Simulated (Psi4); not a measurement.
# VF5 (SMILES [F][V]([F])([F])([F])[F]), step by step

Wanted: a series of 9 runs (HF-3c/MINIX, UHF-3c/MINIX) of F5V. 

The results are computed with Psi4 1.11.

## 1. The molecule

VF5 has 6 atoms, charge 0, and is taken as a singlet. SMILES: `[F][V]([F])([F])([F])[F]`. The shape is that of a PBE0-D4/def2-TZVP optimisation. The run starts from this shape.

Bond lengths: F1–V2 1.734 Å, V2–F3 1.695 Å, V2–F4 1.695 Å, V2–F5 1.734 Å, V2–F6 1.695 Å. Angles: F1–V2–F3 90.0°, F1–V2–F4 90.0°, F1–V2–F5 180.0°, F1–V2–F6 90.0°, F3–V2–F4 120.0°, F3–V2–F5 90.0°, F3–V2–F6 120.0°, F4–V2–F5 90.0°, F4–V2–F6 120.0°, F5–V2–F6 90.0°.

## 2. A geometry optimisation at HF-3c/MINIX (density fitting) (run 1)

f5v.xyz reads:

```xyz
6
F5V
F     -0.651080    -1.248720     1.012120
V     -0.000010     0.000020     0.000010
F      1.531430    -0.721120     0.095680
F     -1.071000    -0.444330    -1.236940
F      0.651240     1.248360    -1.012470
F     -0.460570     1.165790     1.141590
```

calc.py reads:

```python
import psi4

psi4.set_memory('1600 MB')
psi4.set_num_threads(1)
psi4.set_output_file('psi4.out', False)

with open('f5v.xyz') as f:
    atoms = ''.join(f.readlines()[2:])
mol = psi4.geometry('0 1\n' + atoms + 'symmetry c1')

e_tot = psi4.optimize('HF-3C')
print(f'total energy {e_tot:.8f} hartree = {e_tot * 27.211386:.5f} eV')
print(mol.to_string(dtype='xyz', units='Angstrom'))
```

Run with:

```sh
$ python calc.py
```

psi4.out:

```text
Psi4 1.11 release

gradient() will perform analytic gradient computation.

   => Loading Basis Set <=

    Name: MINIX
    Role: ORBITAL
    Keyword: BASIS

   => HF3C: Empirical Dispersion <=

        s6 =       1.000000
        s8 =       0.877700
        a1 =       0.417100
        a2 =       2.914900

         ---------------------------------------------------------
                                   SCF
                              RHF Reference
                        1 Threads,   1525 MiB Core
         ---------------------------------------------------------

  ==> Geometry <==

    Molecular point group: c1
    Full point group: C1

    Geometry (in Angstrom), charge = 0, multiplicity = 1:

       Center              X                  Y                   Z               Mass
    ------------   -----------------  -----------------  -----------------  -----------------
         F           -0.651079112820    -1.248724378023     1.012119112820    18.998403162730
         V           -0.000009112820     0.000015621977     0.000009112820    50.943957040000
         F            1.531430887180    -0.721124378023     0.095679112820    18.998403162730
         F           -1.070999112820    -0.444334378023    -1.236940887180    18.998403162730
         F            0.651240887180     1.248355621977    -1.012470887180    18.998403162730
         F           -0.460569112820     1.165785621977     1.141589112820    18.998403162730

  Running in c1 symmetry.

  Rotational constants: A =      0.10290  B =      0.08593  C =      0.08592 [cm^-1]
  Rotational constants: A =   3084.77700  B =   2576.13228  C =   2575.68944 [MHz]
  Nuclear repulsion =  482.341107113990120

  Charge       = 0
  Multiplicity = 1
  Electrons    = 68
  Nalpha       = 34
  Nbeta        = 34

  ==> Algorithm <==

  SCF Algorithm Type is DF.
  DIIS enabled.
  MOM disabled.
  Fractional occupation disabled.
  Guess Type is SAD.
  Energy threshold   = 1.00e-08
  Density threshold  = 1.00e-08
  Integral threshold = 1.00e-12

  ==> Primary Basis <==

  Basis Set: MINIX
    Blend: MINIX
    Number of shells: 24
    Number of basis functions: 46
    Number of Cartesian functions: 48
    Spherical Harmonics?: true
    Max angular momentum: 2

   => Loading Basis Set <=

    Name: (MINIX AUX)
    Role: JKFIT
    Keyword: DF_BASIS_SCF

  ==> Integral Setup <==

  DFHelper Memory: AOs need 0.014 GiB; user supplied 1.118 GiB.
  SCF_SUBTYPE=INCORE selected. In-core MEM_DF algorithm will be used.
  Using in-core AOs.

  ==> MemDFJK: Density-Fitted J/K Matrices <==

    J tasked:                   Yes
    K tasked:                   Yes
    wK tasked:                   No
    Memory [MiB]:              1144
    Algorithm:                 Core
    Schwarz Cutoff:           1E-12
    Mask sparsity (%):       3.3081
    Fitting Condition:        1E-10

   => Auxiliary Basis Set <=

  Basis Set: (MINIX AUX)
    Blend: DEF2-UNIVERSAL-JKFIT
    Number of shells: 183
    Number of basis functions: 649
    Number of Cartesian functions: 842
    Spherical Harmonics?: true
    Max angular momentum: 6

  Minimum eigenvalue in the overlap matrix is 9.6711625696E-02.
  Reciprocal condition number of the overlap matrix is 3.8453638914E-02.
    Using symmetric orthogonalization.

  ==> Pre-Iterations <==

  SCF Guess: Superposition of Atomic Densities via on-the-fly atomic UHF (no occupation information).

   -------------------------
    Irrep   Nso     Nmo
   -------------------------
     A         46      46
   -------------------------
    Total      46      46
   -------------------------

  ==> Iterations <==

                           Total Energy        Delta E     RMS |[F,P]|

   @DF-RHF iter SAD: -1433.61873405080496   -1.43362e+03   0.00000e+00
   @DF-RHF iter   1: -1436.00462852765395   -2.38589e+00   1.82120e-02 ADIIS/DIIS
   @DF-RHF iter   2: -1430.04416439892293    5.96046e+00   9.21769e-02 ADIIS/DIIS
   @DF-RHF iter   3: -1436.38718104718441   -6.34302e+00   2.03048e-02 ADIIS/DIIS
   @DF-RHF iter   4: -1436.74629022855379   -3.59109e-01   2.80889e-03 ADIIS/DIIS
   @DF-RHF iter   5: -1436.75589031816457   -9.60009e-03   6.02665e-04 ADIIS/DIIS
   @DF-RHF iter   6: -1436.75673387722418   -8.43559e-04   3.22150e-04 ADIIS/DIIS
   @DF-RHF iter   7: -1436.75713708139006   -4.03204e-04   8.07180e-05 DIIS
   @DF-RHF iter   8: -1436.75716222026676   -2.51389e-05   2.76040e-05 DIIS
   @DF-RHF iter   9: -1436.75716414859403   -1.92833e-06   7.75807e-06 DIIS
   @DF-RHF iter  10: -1436.75716432529248   -1.76698e-07   1.05932e-06 DIIS
   @DF-RHF iter  11: -1436.75716432733839   -2.04591e-09   4.52115e-07 DIIS
   @DF-RHF iter  12: -1436.75716432790136   -5.62977e-10   1.19343e-07 DIIS
   @DF-RHF iter  13: -1436.75716432797458   -7.32143e-11   3.40058e-08 DIIS
   @DF-RHF iter  14: -1436.75716432797913   -4.54747e-12   1.43773e-08 DIIS
   @DF-RHF iter  15: -1436.75716432798367   -4.54747e-12   2.62581e-09 DIIS
  Energy and wave function converged.

  ==> Post-Iterations <==

    Orbital Energies [Eh]
    ---------------------

    Doubly Occupied:

       1A   -202.028597     2A    -26.026827     3A    -26.023630
       4A    -26.023590     5A    -25.942276     6A    -25.935386
       7A    -24.404407     8A    -20.561242     9A    -20.559790
[... 7 lines of this table left out ...]
      31A     -0.574100    32A     -0.564759    33A     -0.564757
      34A     -0.547960

    Virtual:

      35A     -0.038591    36A     -0.038581    37A     -0.002925
      38A     -0.002877    39A      0.069074    40A      0.079920
      41A      0.392783    42A      0.942953    43A      0.942979
      44A      0.979305    45A      0.979363    46A      1.457188

    Final Occupation by Irrep:
[... 9 lines left out ...]
    Nuclear Repulsion Energy =            482.3411071139901196
[... 1 line left out ...]
    Two-Electron Energy =                1026.9398401763050970
[... 15 lines left out ...]
 Dipole X            :         -0.0001031            0.0000195           -0.0000836
[... 1 line left out ...]
 Dipole Z            :          0.0001622           -0.0000195            0.0001427
[... 109 lines left out ...]
	Measures of convergence in internal coordinates in au.
[... 6 lines left out ...]
	  Convergence Criteria     1.00e-06 *    3.00e-04 *             o    1.20e-03 *             o~
[... 106 lines left out ...]
   @DF-RHF iter   0: -1436.79432841221296   -1.43679e+03   6.25733e-03
[... 1 line left out ...]
   @DF-RHF iter   2: -1436.76053508057703   -7.68372e-05   4.10120e-04 ADIIS/DIIS
[... 1 line left out ...]
   @DF-RHF iter   4: -1436.76076433255230   -2.95508e-05   3.47096e-05 DIIS
[... 1 line left out ...]
   @DF-RHF iter   6: -1436.76077207288131   -9.35246e-07   1.82533e-06 DIIS
[... 1 line left out ...]
   @DF-RHF iter   8: -1436.76077209098185   -2.15368e-09   1.71503e-07 DIIS
[... 1 line left out ...]
   @DF-RHF iter  10: -1436.76077209119399   -8.18545e-12   2.32026e-08 DIIS
[... 1 line left out ...]
  Energy and wave function converged.
[... 9 lines left out ...]
  @DF-RHF Final Energy: -1436.76077209119808
[... 4 lines left out ...]
    One-Electron Energy =               -2970.3996314132491534
[... 1 line left out ...]
    Total Energy =                      -1436.7607720911980778
[... 15 lines left out ...]
 Dipole Y            :          0.0002221           -0.0000413            0.0001808
[... 87 lines left out ...]
	                                 ==> Convergence Check <==
[... 6 lines left out ...]
	   Step    Total Energy     Delta E     Max Force     RMS Force      Max Disp      RMS Disp
[... 75 lines left out ...]
                           Total Energy        Delta E     RMS |[F,P]|
[... 2 lines left out ...]
   @DF-RHF iter   1: -1436.76153600453472   -2.55278e-03   1.87585e-04 ADIIS/DIIS
[... 1 line left out ...]
   @DF-RHF iter   3: -1436.76158343705652   -5.75709e-05   2.73401e-05 DIIS
[... 1 line left out ...]
   @DF-RHF iter   5: -1436.76158700569749   -7.35514e-07   4.15648e-06 DIIS
[... 1 line left out ...]
   @DF-RHF iter   7: -1436.76158712188180   -2.30762e-09   1.97279e-07 DIIS
[... 1 line left out ...]
   @DF-RHF iter   9: -1436.76158712215192   -1.97815e-11   1.26944e-08 DIIS
[... 1 line left out ...]
  Energy and wave function converged.
[... 9 lines left out ...]
  @DF-RHF Final Energy: -1436.76158712215351
[... 4 lines left out ...]
    One-Electron Energy =               -2962.4575033215269286
[... 1 line left out ...]
    Total Energy =                      -1436.7615871221535144
[... 15 lines left out ...]
 Dipole Y            :          0.0002424           -0.0000471            0.0001953
[... 87 lines left out ...]
	                                 ==> Convergence Check <==
[... 6 lines left out ...]
	   Step    Total Energy     Delta E     Max Force     RMS Force      Max Disp      RMS Disp
[... 75 lines left out ...]
                           Total Energy        Delta E     RMS |[F,P]|
[... 2 lines left out ...]
   @DF-RHF iter   1: -1436.76159508817113    3.65038e-04   1.75719e-05 DIIS
[... 1 line left out ...]
   @DF-RHF iter   3: -1436.76159553673983   -3.59255e-07   4.04396e-06 DIIS
[... 1 line left out ...]
   @DF-RHF iter   5: -1436.76159558786617   -1.26731e-08   4.65658e-07 DIIS
[... 1 line left out ...]
   @DF-RHF iter   7: -1436.76159558927429   -1.90994e-11   2.08271e-08 DIIS
[... 1 line left out ...]
  Energy and wave function converged.
[... 15 lines left out ...]
    Virtual:

      35A     -0.024168    36A     -0.024162    37A      0.014551
      38A      0.014584    39A      0.077565    40A      0.100561
      41A      0.405894    42A      0.962508    43A      0.962521
      44A      0.988100    45A      0.988136    46A      1.487974

    Final Occupation by Irrep:
              A
    DOCC [    34 ]
    NA   [    34 ]
    NB   [    34 ]

  @DF-RHF Final Energy: -1436.76159558927952

   => Energetics <=

    Nuclear Repulsion Energy =            490.9096582010021166
    One-Electron Energy =               -2963.1926964655103802
    Two-Electron Energy =                1035.4929873160515399
    Total Energy =                      -1436.7615955892795228

Computation Completed

Properties will be evaluated at   0.000000,   0.000000,   0.000000 [a0]

Properties computed using the SCF density matrix

 Multipole Moments:

 ------------------------------------------------------------------------------------
     Multipole            Electronic (a.u.)      Nuclear  (a.u.)        Total (a.u.)
 ------------------------------------------------------------------------------------

 L = 1.  Multiply by 2.5417464519 to convert [e a0] to [Debye]
 Dipole X            :         -0.0001131            0.0000237           -0.0000893
 Dipole Y            :          0.0002501           -0.0000512            0.0001989
 Dipole Z            :          0.0002362           -0.0000479            0.0001883
 Magnitude           :                                                    0.0002881

 ------------------------------------------------------------------------------------

	total time  =          2 seconds =       0.03 minutes

         ------------------------------------------------------------
                                   SCF GRAD
         ------------------------------------------------------------

  ==> Geometry <==

    Molecular point group: c1
    Full point group: C1

    Geometry (in Angstrom), charge = 0, multiplicity = 1:

       Center              X                  Y                   Z               Mass
    ------------   -----------------  -----------------  -----------------  -----------------
         F           -0.635310539910    -1.218439936417     0.987610849609    18.998403162730
         V           -0.000011088192     0.000023893262     0.000022351302    50.943957040000
         F            1.511648391581    -0.711864964142     0.094371747891    18.998403162730
         F           -1.057113732954    -0.438646340980    -1.221002138795    18.998403162730
         F            0.635445881643     1.218121985106    -0.987916218491    18.998403162730
         F           -0.454640267526     1.150765186980     1.126875825076    18.998403162730

  Nuclear repulsion =  490.909658201002117

   => Auxiliary Basis Set <=

  Basis Set: (MINIX AUX)
    Blend: DEF2-UNIVERSAL-JKFIT
    Number of shells: 183
    Number of basis functions: 649
    Number of Cartesian functions: 842
    Spherical Harmonics?: true
    Max angular momentum: 6

  -Total Gradient:
     Atom            X                  Y                   Z
    ------   -----------------  -----------------  -----------------
       1        0.000109312396     0.000206848665    -0.000170196003
       2       -0.000000748317     0.000000416146     0.000000289269
       3       -0.000003928589     0.000003523877     0.000001823796
       4        0.000001504561     0.000002875655     0.000004527563
       5       -0.000107875609    -0.000209594694     0.000167453317
       6        0.000001735557    -0.000004069648    -0.000003897943

	total time  =          2 seconds =       0.03 minutes

    			-----------------------------------------

    			 OPTKING 3.0: for geometry optimizations

    			        with contributions from

    			-----------------------------------------

	                            ===> Fragment 1 <==

	 Z (Atomic Numbers)          Masses                          Geom
	       9.000000            18.998403         -1.20056293 -2.30251778  1.86631402
	      23.000000            50.943957         -0.00002095  0.00004515  0.00004224
	       9.000000            18.998403          2.85660146 -1.34522982  0.17833676
	       9.000000            18.998403         -1.99765544 -0.82892145 -2.30735964
	       9.000000            18.998403          1.20081868  2.30191694 -1.86689109
	       9.000000            18.998403         -0.85914559  2.17463104  2.12948669

	 - Coordinate -           - BOHR/RAD -       - ANG/DEG -
	 R(1,2)           =         3.197822           1.692215
	 R(2,3)           =         3.162569           1.673560
	 R(2,4)           =         3.162567           1.673559
[... 12 lines of this table left out ...]
	 B(5,2,6)         =         1.570953          90.008973

	        --- Internal Coordinate Step in ANG or DEG, aJ/ANG or AJ/DEG ---
	-------------------------------------------------------------------------------
	           Coordinate      Previous         Force          Change          New
	           ----------      --------        ------          ------        ------
	               R(1,2)       1.69221        0.00238        0.00037       1.69259
	               R(2,3)       1.67356        0.00004       -0.00004       1.67352
	               R(2,4)       1.67356        0.00004       -0.00004       1.67352
[... 12 lines of this table left out ...]
	             B(5,2,6)      90.00897       -0.00000       -0.00043      90.00855
	-------------------------------------------------------------------------------

	                                 ==> Convergence Check <==

	Measures of convergence in internal coordinates in au.

	Criteria marked as inactive (o), active & met (*), and active & unmet ( ).

	----------------------------------------------------------------------------------------------
	   Step    Total Energy     Delta E     Max Force     RMS Force      Max Disp      RMS Disp
	----------------------------------------------------------------------------------------------
	  Convergence Criteria     1.00e-06 *    3.00e-04 *             o    1.20e-03 *             o
	----------------------------------------------------------------------------------------------
	     4   -1436.76159559   -8.47e-06      2.89e-04 *    1.02e-04 o    7.01e-04 *    2.50e-04 o  ~
	----------------------------------------------------------------------------------------------

Next Geometry in Ang
	Fragment 1 (Ang)

	    F  -0.6354536755  -1.2186980201   0.9878360837
	    V  -0.0000107229   0.0000242241   0.0000229537
	    F   1.5116068443  -0.7118562404   0.0943556875
	    F  -1.0570753983  -0.4386455321  -1.2209766250
	    F   0.6355812586   1.2183979531  -0.9881240087
	    F  -0.4546296616   1.1507374392   1.1268483255

    Final optimized geometry and variables:
    Molecular point group: c1
    Full point group: C1

    Geometry (in Angstrom), charge = 0, multiplicity = 1:

    F           -0.635310539910    -1.218439936417     0.987610849609
    V           -0.000011088192     0.000023893262     0.000022351302
    F            1.511648391581    -0.711864964142     0.094371747891
    F           -1.057113732954    -0.438646340980    -1.221002138795
    F            0.635445881643     1.218121985106    -0.987916218491
    F           -0.454640267526     1.150765186980     1.126875825076

[set-up sections that repeat, and orbital energies of the middle runs, are left out above]
```

Standard output:

```text
Optimizer: Optimization complete!
total energy -1436.76159559 hartree = -39096.27437 eV
6
0 1 F5V
F                    -0.635310539910    -1.218439936417     0.987610849609
V                    -0.000011088192     0.000023893262     0.000022351302
F                     1.511648391581    -0.711864964142     0.094371747891
F                    -1.057113732954    -0.438646340980    -1.221002138795
F                     0.635445881643     1.218121985106    -0.987916218491
F                    -0.454640267526     1.150765186980     1.126875825076
```

Run time: 26 s. Hardware: 1 thread of AMD EPYC, shared host; peak memory 0.25 GiB.

The path in brief:

| step | energy from the first frame kept (eV) | largest force (eV/Å) |
| --- | --- | --- |
| 0 | 0.0000 | 1.8890 |
| 1 | -0.0982 | 0.8978 |
| 2 | -0.1204 | 0.1002 |
| 3 | -0.1206 | 0.0149 |

After the run. Bond lengths: F1–V2 1.692 Å, V2–F3 1.674 Å, V2–F4 1.674 Å, V2–F5 1.692 Å, V2–F6 1.674 Å. Angles: F1–V2–F3 90.0°, F1–V2–F4 90.0°, F1–V2–F5 180.0°, F1–V2–F6 90.0°, F3–V2–F4 120.0°, F3–V2–F5 90.0°, F3–V2–F6 120.0°, F4–V2–F5 90.0°, F4–V2–F6 120.0°, F5–V2–F6 90.0°.

[end of part 1 of 2]
